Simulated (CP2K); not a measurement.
**MNDO run of C2H3Ge (SMILES C#[C][GeH2])**

Aim: the vertical doublet–quartet gap of C2H3Ge at MNDO, from 2 runs. 

The calculation is run with CP2K 2026.2.

4 further runs of the same task are left out: 1 that didn't finish, 3 set aside as unsound or not needed.

## Step 1: The system as given

C2H3Ge: 6 atoms, total charge 0, spin state doublet. SMILES: `C#[C][GeH2]`. The shape comes from GFN2-xTB, which is rough for such elements, and wasn't checked as a minimum.

Bond lengths: C1–C2 1.207 Å, C2–Ge3 1.912 Å, C1–H4 1.054 Å, Ge3–H5 1.552 Å, Ge3–H6 1.551 Å. Angles: C1–C2–Ge3 173.6°, C2–C1–H4 176.5°, C2–Ge3–H5 102.8°, C2–Ge3–H6 102.8°, H5–Ge3–H6 103.4°.

## Step 2: Energy and gradient at MNDO

File molecule.pdb:

```
HETATM    1 C    MOL A   1      -0.591  -1.629  -0.118  1.00  0.00           C
HETATM    2 C    MOL A   1      -0.064  -0.549  -0.004  1.00  0.00           C
HETATM    3 Ge   MOL A   1       0.950   1.056   0.226  1.00  0.00          GE
HETATM    4 H    MOL A   1      -1.107  -2.541  -0.231  1.00  0.00           H
HETATM    5 H    MOL A   1       0.716   1.804  -1.113  1.00  0.00           H
HETATM    6 H    MOL A   1       0.096   1.859   1.241  1.00  0.00           H
END
```

File calc.inp:

```
&GLOBAL
    PROJECT_NAME calc
    RUN_TYPE ENERGY_FORCE
    PRINT_LEVEL MEDIUM
&END GLOBAL

&FORCE_EVAL
    METHOD QS
    &DFT
        CHARGE 0
        MULTIPLICITY 2
        UKS T
        &QS
            METHOD MNDO
            EPS_DEFAULT 1.0E-10
            &SE
                &COULOMB
                    CUTOFF [angstrom] 50
                    RC_RANGE [angstrom] 0
                &END COULOMB
                &EXCHANGE
                    CUTOFF [angstrom] 50
                    RC_RANGE [angstrom] 0
                &END EXCHANGE
            &END SE
        &END QS
        &POISSON
            PERIODIC NONE
            POISSON_SOLVER ANALYTIC
        &END POISSON
        ! self-consistent field
        &SCF
            SCF_GUESS ATOMIC
            EPS_SCF 1.0E-06
            MAX_SCF 150
            &DIAGONALIZATION
                ALGORITHM STANDARD
            &END DIAGONALIZATION
            &MIXING
                METHOD DIRECT_P_MIXING
                ALPHA 0.4
            &END MIXING
        &END SCF
        &PRINT
            &MOMENTS
                PERIODIC F
                REFERENCE COM
                MAX_MOMENT 1
            &END MOMENTS
            &MO ON
                ENERGIES T
                OCCUPATION_NUMBERS T
                NDIGITS 6
                &EACH
                    QS_SCF 0
                &END EACH
                ADD_LAST NUMERIC
            &END MO
            &HIRSHFELD OFF
            &END HIRSHFELD
        &END PRINT
    &END DFT
    ! structure
    &SUBSYS
        &CELL
            ABC [angstrom] 12.1 14.4 12.4
            PERIODIC NONE
        &END CELL
        &TOPOLOGY
            COORD_FILE_NAME molecule.pdb
            COORD_FILE_FORMAT PDB
            CONN_FILE_FORMAT OFF
            &CENTER_COORDINATES
            &END CENTER_COORDINATES
        &END TOPOLOGY
    &END SUBSYS
    ! extra output
    &PRINT
        &FORCES ON
        &END FORCES
    &END PRINT
&END FORCE_EVAL
```

Started as:

```
OMP_NUM_THREADS=1 cp2k.psmp calc.inp > calc.out
```

Standard output:

```text
CP2K| version string:                                       CP2K version 2026.2
[...]
 GLOBAL| Method name                                                        CP2K
[...]
 GLOBAL| Run type                                                   ENERGY_FORCE
[...]
                             - Atoms:                                          6
[...]
                             - Spherical basis functions:                     15
[...]
 Number of electrons:                                                          8
[...]
     1 P_Mix/Diag. 0.40E+00    0.0     0.48676918        -9.8159740017 -9.82E+00
[...]
    29 DIIS/Diag.  0.33E-06    0.0     0.00000078       -13.7851543704 -3.44E-12
  *** SCF run converged in    29 steps ***
  Core-core repulsion energy [eV]:                            537.78260666331687
  Core Hamiltonian energy [eV]:                              -559.70998166203697
  Two-electron integral energy [eV]:                         -706.37150419282591
  Electronic energy [eV]:                                    -912.89573375845009
  Total energy [eV]:                                         -375.11312709513305
  Atomic reference energy [eV]:                               378.44912253482175
  Heat of formation [kcal/mol]:                                76.92988849907999
[...]
 SE_DIPOLE| Moment [Debye]         -2.14206348       0.68054369      -0.58398232
 SE_DIPOLE| Derivative [a.u.]       0.00000000       0.00000000       0.00000000
 ENERGY| Total FORCE_EVAL ( QS ) energy [hartree]            -13.785154370412824
 FORCES| Atomic forces [hartree/bohr]
 FORCES|   Atom     x               y               z               |f|
 FORCES|      1 -3.60798258E-03  1.12464251E-02 -1.04462838E-03   1.18571019E-02
 FORCES|      2  2.74107285E-02  9.96559650E-03  6.94266916E-03   2.99810241E-02
 FORCES|      3 -5.47822981E-02 -6.49662230E-03 -1.45009453E-02   5.70401937E-02
 FORCES|      4  2.34126547E-03  7.01925393E-04  5.04788649E-04   2.49580344E-03
 FORCES|      5  1.12569007E-02 -7.48002670E-03  1.58388274E-02   2.08215529E-02
 FORCES|      6  1.73813859E-02 -7.93729803E-03 -7.74071152E-03   2.06163016E-02
 FORCES| Sum     1.38777878E-16  2.77555756E-17  4.85722573E-17
 FORCES| Total atomic force                                       1.49629327E-16
[...]
```

Run time: 0.52 s. Hardware: 1 thread of Arm Neoverse N1, shared host; peak memory 0.14 GiB.

## Step 3: The quartet

molecule.pdb is that of step 2.

File run.inp:

```
&global
 project run
 run_type ENERGY_FORCE
 print_level MEDIUM
&end global

&force_eval
 method QUICKSTEP
 &dft
  multiplicity 4
  uks T
  &qs
   method MNDO
   eps_default 1.0E-10
   &se
    &coulomb
     cutoff [angstrom] 50
     rc_range [angstrom] 0
    &end coulomb
    &exchange
     cutoff [angstrom] 50
     rc_range [angstrom] 0
    &end exchange
   &end se
  &end qs
  # cluster boundary conditions
  &poisson
   periodic NONE
   poisson_solver ANALYTIC
  &end poisson
  # self-consistent field
  &scf
   scf_guess ATOMIC
   eps_scf 1.0E-06
   max_scf 100
   added_mos 2
   &diagonalization
    algorithm STANDARD
   &end diagonalization
   &mixing
    method DIRECT_P_MIXING
    alpha 0.4
   &end mixing
  &end scf
  &print
   &moments
    periodic F
    reference COM
    max_moment 1
   &end moments
   &mo ON
    energies T
    occupation_numbers T
    ndigits 6
    &each
     qs_scf 0
    &end each
    add_last NUMERIC
   &end mo
   &hirshfeld OFF
   &end hirshfeld
  &end print
 &end dft
 &subsys
  # vacuum box
  &cell
   abc 12.1 14.4 12.4
   periodic NONE
  &end cell
  &topology
   coord_file_name molecule.pdb
   coord_file_format PDB
   conn_file_format OFF
   &center_coordinates
   &end center_coordinates
  &end topology
 &end subsys
 # extra output
 &print
  &forces ON
  &end forces
 &end print
&end force_eval
```

Started as:

```
OMP_NUM_THREADS=1 cp2k.psmp run.inp > run.out
```

Standard output:

```text
CP2K| version string:                                       CP2K version 2026.2
[...]
 GLOBAL| Method name                                                        CP2K
[...]
 GLOBAL| Run type                                                   ENERGY_FORCE
[...]
                             - Atoms:                                          6
[...]
                             - Spherical basis functions:                     15
[...]
 Number of electrons:                                                          9
[...]
     1 P_Mix/Diag. 0.40E+00    0.0     0.43951417        -9.8159740017 -9.82E+00
[...]
    26 DIIS/Diag.  0.76E-06    0.0     0.00000066       -13.6593592778 -1.80E-11
  *** SCF run converged in    26 steps ***
  Core-core repulsion energy [eV]:                            537.78260666331687
  Core Hamiltonian energy [eV]:                              -555.41029519027268
  Two-electron integral energy [eV]:                         -708.12476003147458
  Electronic energy [eV]:                                    -909.47267520600997
  Total energy [eV]:                                         -371.69006854269304
  Atomic reference energy [eV]:                               378.44912253482175
  Heat of formation [kcal/mol]:                               155.86750023322602
[...]
 SE_DIPOLE| Moment [Debye]         -2.16735305       0.60056342      -0.58989598
 SE_DIPOLE| Derivative [a.u.]       0.00000000       0.00000000       0.00000000
 ENERGY| Total FORCE_EVAL ( QS ) energy [hartree]            -13.659359277806397
 FORCES| Atomic forces [hartree/bohr]
 FORCES|   Atom     x               y               z               |f|
 FORCES|      1 -9.29445529E-02 -1.72564815E-01 -2.05569054E-02   1.97078389E-01
 FORCES|      2  1.17845322E-01  1.95536517E-01  2.65610019E-02   2.29842416E-01
 FORCES|      3 -5.51996789E-02 -8.15339783E-03 -1.45501383E-02   5.76644515E-02
 FORCES|      4  1.99459680E-03  3.24517943E-04  5.44504018E-04   2.09289582E-03
 FORCES|      5  1.10841064E-02 -7.34493905E-03  1.58045097E-02   2.06540086E-02
 FORCES|      6  1.72202063E-02 -7.79788317E-03 -7.80297196E-03   2.04506445E-02
 FORCES| Sum     1.94289029E-16  5.55111512E-17 -6.93889390E-18
 FORCES| Total atomic force                                       2.02182747E-16
[...]
```

Wall time 0.52 s (1 thread of Arm Neoverse N1, shared host); peak memory 0.14 GiB.

## Step 4: Results

At MNDO:

| quantity | value |
| --- | --- |
| doublet: total energy | -13.78515 Eh |
| doublet: dipole moment | 2.32 D |
| doublet: HOMO energy (highest over α and β) | -8.52 eV |
| doublet: heat of formation at this unrelaxed shape | 76.9 kcal/mol |
| doublet: largest force on an atom | 2.933 eV/Å |
| quartet: total energy | -13.65936 Eh |
| quartet: dipole moment | 2.33 D |
| quartet: HOMO energy (highest over α and β) | -7.18 eV |
| quartet: LUMO energy (lowest over α and β) | -1.21 eV |
| quartet: heat of formation at this unrelaxed shape | 155.9 kcal/mol |
| quartet: largest force on an atom | 11.819 eV/Å |
| vertical energy of the quartet above the doublet | 3.423 eV |

**Reading.** At this shape the quartet lies 3.42 eV (79 kcal/mol) above the doublet. The largest force (doublet) is 2.93 eV/Å: the shape isn't a stationary point for this species at this level.
